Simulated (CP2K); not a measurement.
# Si3H5OF (SMILES F[SiH]1O[SiH2][SiH2]1): PM3

Aim: the energy difference between two shapes of Si3H5OF at PM3, from 2 runs. 

The calculation is run with CP2K 2026.2.

## Step 1: The structure to begin with

Si3H5OF has 10 atoms, charge 0, and is taken as a singlet. As SMILES, `F[SiH]1O[SiH2][SiH2]1`. The shape is that of a GFN2-xTB optimisation.

Bond lengths: F1–Si2 1.614 Å, Si2–O3 1.654 Å, O3–Si4 1.664 Å, Si2–Si5 2.328 Å, Si4–Si5 2.354 Å, Si2–H6 1.450 Å, Si4–H7 1.462 Å, Si4–H8 1.462 Å, Si5–H9 1.470 Å, Si5–H10 1.471 Å. Some angles: F1–Si2–O3 105.8°, F1–Si2–Si5 114.0°, O3–Si2–Si5 86.5°, Si2–O3–Si4 114.8°, O3–Si4–Si5 85.4°, Si2–Si5–Si4 73.3°, F1–Si2–H6 103.2°, O3–Si2–H6 106.5°, Si5–Si2–H6 135.5°, O3–Si4–H7 105.4°.

## Step 2: The energy at PM3

The input, job.inp:

```
&GLOBAL
  PROJECT job
  RUN_TYPE ENERGY
  PRINT_LEVEL MEDIUM
&END GLOBAL

&FORCE_EVAL
  METHOD Quickstep
  &DFT
    CHARGE 0
    MULTIPLICITY 1
    &QS
      METHOD PM3
      EPS_DEFAULT 1.0E-10
      &SE
        &COULOMB
          CUTOFF [angstrom] 50
          RC_RANGE [angstrom] 0
        &END COULOMB
        &EXCHANGE
          CUTOFF [angstrom] 50
          RC_RANGE [angstrom] 0
        &END EXCHANGE
      &END SE
    &END QS
    &POISSON
      PERIODIC NONE
      POISSON_SOLVER ANALYTIC
    &END POISSON
    &SCF
      SCF_GUESS ATOMIC
      EPS_SCF 1.0E-07
      MAX_SCF 30
      &OT ON
        MINIMIZER DIIS
        PRECONDITIONER FULL_SINGLE_INVERSE
      &END OT
      &OUTER_SCF
        EPS_SCF 1.0E-07
        MAX_SCF 10
      &END OUTER_SCF
    &END SCF
    &PRINT
      &MOMENTS
        PERIODIC F
        REFERENCE COM
        MAX_MOMENT 1
      &END MOMENTS
      &MO_CUBES
        NLUMO 5
        NHOMO -1
        WRITE_CUBE F
      &END MO_CUBES
      &HIRSHFELD OFF
      &END HIRSHFELD
    &END PRINT
  &END DFT
  # atoms, cell and kinds
  &SUBSYS
    &CELL
      ABC [angstrom] 14.6 14.5 14.9
      PERIODIC NONE
    &END CELL
    &COORD
      UNIT bohr
      F     -1.4833594    -0.7307382     4.6192843
      Si    -1.9151240     0.5352271     1.8775752
      O     -1.8416326    -1.8234912    -0.1710013
      Si     0.6468344    -1.8226597    -2.0933819
      Si     1.7818606     1.9560177    -0.0370008
      H     -4.5150848     1.3921423     1.9847038
      H     -0.3993180    -1.8035924    -4.6497845
      H      2.0102151    -4.1777120    -1.6176623
      H      4.0950743     2.1059864     1.4937340
      H      1.6205157     4.3688011    -1.4064476
    &END COORD
    &TOPOLOGY
      &CENTER_COORDINATES
      &END CENTER_COORDINATES
    &END TOPOLOGY
  &END SUBSYS
&END FORCE_EVAL
```

The run is started by

```sh
OMP_NUM_THREADS=1 cp2k.psmp -i job.inp -o job.out
```

The program printed:

```text
CP2K| version string:                                       CP2K version 2026.2
[...]
 GLOBAL| Method name                                                        CP2K
[...]
 GLOBAL| Run type                                                         ENERGY
[...]
                             - Atoms:                                         10
[...]
                             - Spherical basis functions:                     25
[...]
 Number of electrons:                                                         30
[...]
     1 OT DIIS     0.80E-01    0.0     0.33184080       -33.5416125833 -3.35E+01
[...]
    25 OT DIIS     0.80E-01    0.0     0.00000008       -37.8851611286 -1.64E-12
  *** SCF run converged in    25 steps ***
  Core-core repulsion energy [eV]:                           1718.78286543974400
  Core Hamiltonian energy [eV]:                             -1683.54508234807577
  Two-electron integral energy [eV]:                        -2132.29089005649621
  Electronic energy [eV]:                                   -2749.69052737632410
  Total energy [eV]:                                        -1030.90766193657964
  Atomic reference energy [eV]:                              1024.38997940263630
  Heat of formation [kcal/mol]:                              -150.30134173548066
[...]
 SE_DIPOLE| Moment [Debye]         -0.73186215      -1.31657493       1.23035225
 SE_DIPOLE| Derivative [a.u.]       0.00000000       0.00000000       0.00000000
 *** WARNING in qs_scf_post_se.F:140 :: Printing of MO cube files not ***
 *** implemented for Semi-Empirical method.                           ***
 ENERGY| Total FORCE_EVAL ( QS ) energy [hartree]            -37.885161128554415
[...]
```

Run time: 1.3 s. Hardware: 1 thread of Intel Xeon 6975P-C (Granite Rapids), shared host; peak memory 0.19 GiB.

## Step 3: The distorted shape

The input, molecule.inp:

```
&GLOBAL
 PROJECT_NAME molecule
 RUN_TYPE ENERGY
 PRINT_LEVEL MEDIUM
&END

&FORCE_EVAL
 METHOD Quickstep
 &DFT
  &QS
   METHOD PM3
   EPS_DEFAULT 1.0E-10
   &SE
    &COULOMB
     CUTOFF [angstrom] 50
     RC_RANGE [angstrom] 0
    &END
    &EXCHANGE
     CUTOFF [angstrom] 50
     RC_RANGE [angstrom] 0
    &END
   &END
  &END
  &POISSON
   PERIODIC NONE
   POISSON_SOLVER ANALYTIC
  &END
  &SCF
   SCF_GUESS ATOMIC
   EPS_SCF 1.0E-07
   MAX_SCF 30
   &OT
    MINIMIZER DIIS
    PRECONDITIONER FULL_SINGLE_INVERSE
   &END
   &OUTER_SCF
    EPS_SCF 1.0E-07
    MAX_SCF 10
   &END
  &END
  &PRINT
   &MOMENTS
    PERIODIC F
    REFERENCE COM
    MAX_MOMENT 1
   &END
   &MO_CUBES
    NLUMO 5
    NHOMO -1
    WRITE_CUBE F
   &END
   &HIRSHFELD OFF
   &END
  &END
 &END
 &SUBSYS
  &CELL
   ABC 14.6 14.5 14.9
   PERIODIC NONE
  &END
  &COORD
   UNIT bohr
   F     -1.4833594    -0.7307382     4.6192843
   Si    -1.9077749     0.2993402     1.6727043
   O     -1.8416326    -1.8234912    -0.1710013
   Si     0.6468344    -1.8226597    -2.0933819
   Si     1.7818606     1.9560177    -0.0370008
   H     -4.5150848     1.3921423     1.9847038
   H     -0.3993180    -1.8035924    -4.6497845
   H      2.0102151    -4.1777120    -1.6176623
   H      4.0950743     2.1059864     1.4937340
   H      1.6205157     4.3688011    -1.4064476
  &END
  &TOPOLOGY
   &CENTER_COORDINATES
   &END
  &END
 &END
&END
```

The run is started by

```sh
OMP_NUM_THREADS=1 cp2k.psmp -i molecule.inp -o molecule.out
```

The program printed:

```text
CP2K| version string:                                       CP2K version 2026.2
[...]
 GLOBAL| Method name                                                        CP2K
[...]
 GLOBAL| Run type                                                         ENERGY
[...]
                             - Atoms:                                         10
[...]
                             - Spherical basis functions:                     25
[...]
 Number of electrons:                                                         30
[...]
     1 OT DIIS     0.80E-01    0.0     0.33267871       -33.5416201790 -3.35E+01
[...]
    21 OT DIIS     0.80E-01    0.0     0.00000008       -37.8606532451 -1.24E-12
  *** SCF run converged in    21 steps ***
  Core-core repulsion energy [eV]:                           1726.69901790150584
  Core Hamiltonian energy [eV]:                             -1686.81730463598615
  Two-electron integral energy [eV]:                        -2140.24496355572364
  Electronic energy [eV]:                                   -2756.93978641384774
  Total energy [eV]:                                        -1030.24076851234213
  Atomic reference energy [eV]:                              1024.38997940263630
  Heat of formation [kcal/mol]:                              -134.92241280859878
[...]
 SE_DIPOLE| Moment [Debye]         -0.55366716      -0.73564148       1.86679163
 SE_DIPOLE| Derivative [a.u.]       0.00000000       0.00000000       0.00000000
 *** WARNING in qs_scf_post_se.F:140 :: Printing of MO cube files not ***
 *** implemented for Semi-Empirical method.                           ***
 ENERGY| Total FORCE_EVAL ( QS ) energy [hartree]            -37.860653245098241
[...]
```

Wall time 1.2 s (1 thread of Intel Xeon 6975P-C (Granite Rapids), shared host); peak memory 0.18 GiB.

## Step 4: Results

At PM3:

```
                              quantity            value
             first shape: total energy     -37.88516 Eh
            first shape: dipole moment           1.94 D
        first shape: heat of formation  -150.3 kcal/mol
         distorted shape: total energy     -37.86065 Eh
        distorted shape: dipole moment           2.08 D
    distorted shape: heat of formation  -134.9 kcal/mol
energy change with the atoms displaced         0.667 eV
```

**Reading.** With the atoms displaced the energy rises by 0.67 eV (64.3 kJ/mol). The first shape isn't relaxed at this level, so the change isn't measured from a minimum. Mulliken charges (first shape) run from -0.53 on O3 to +0.74 on Si2.
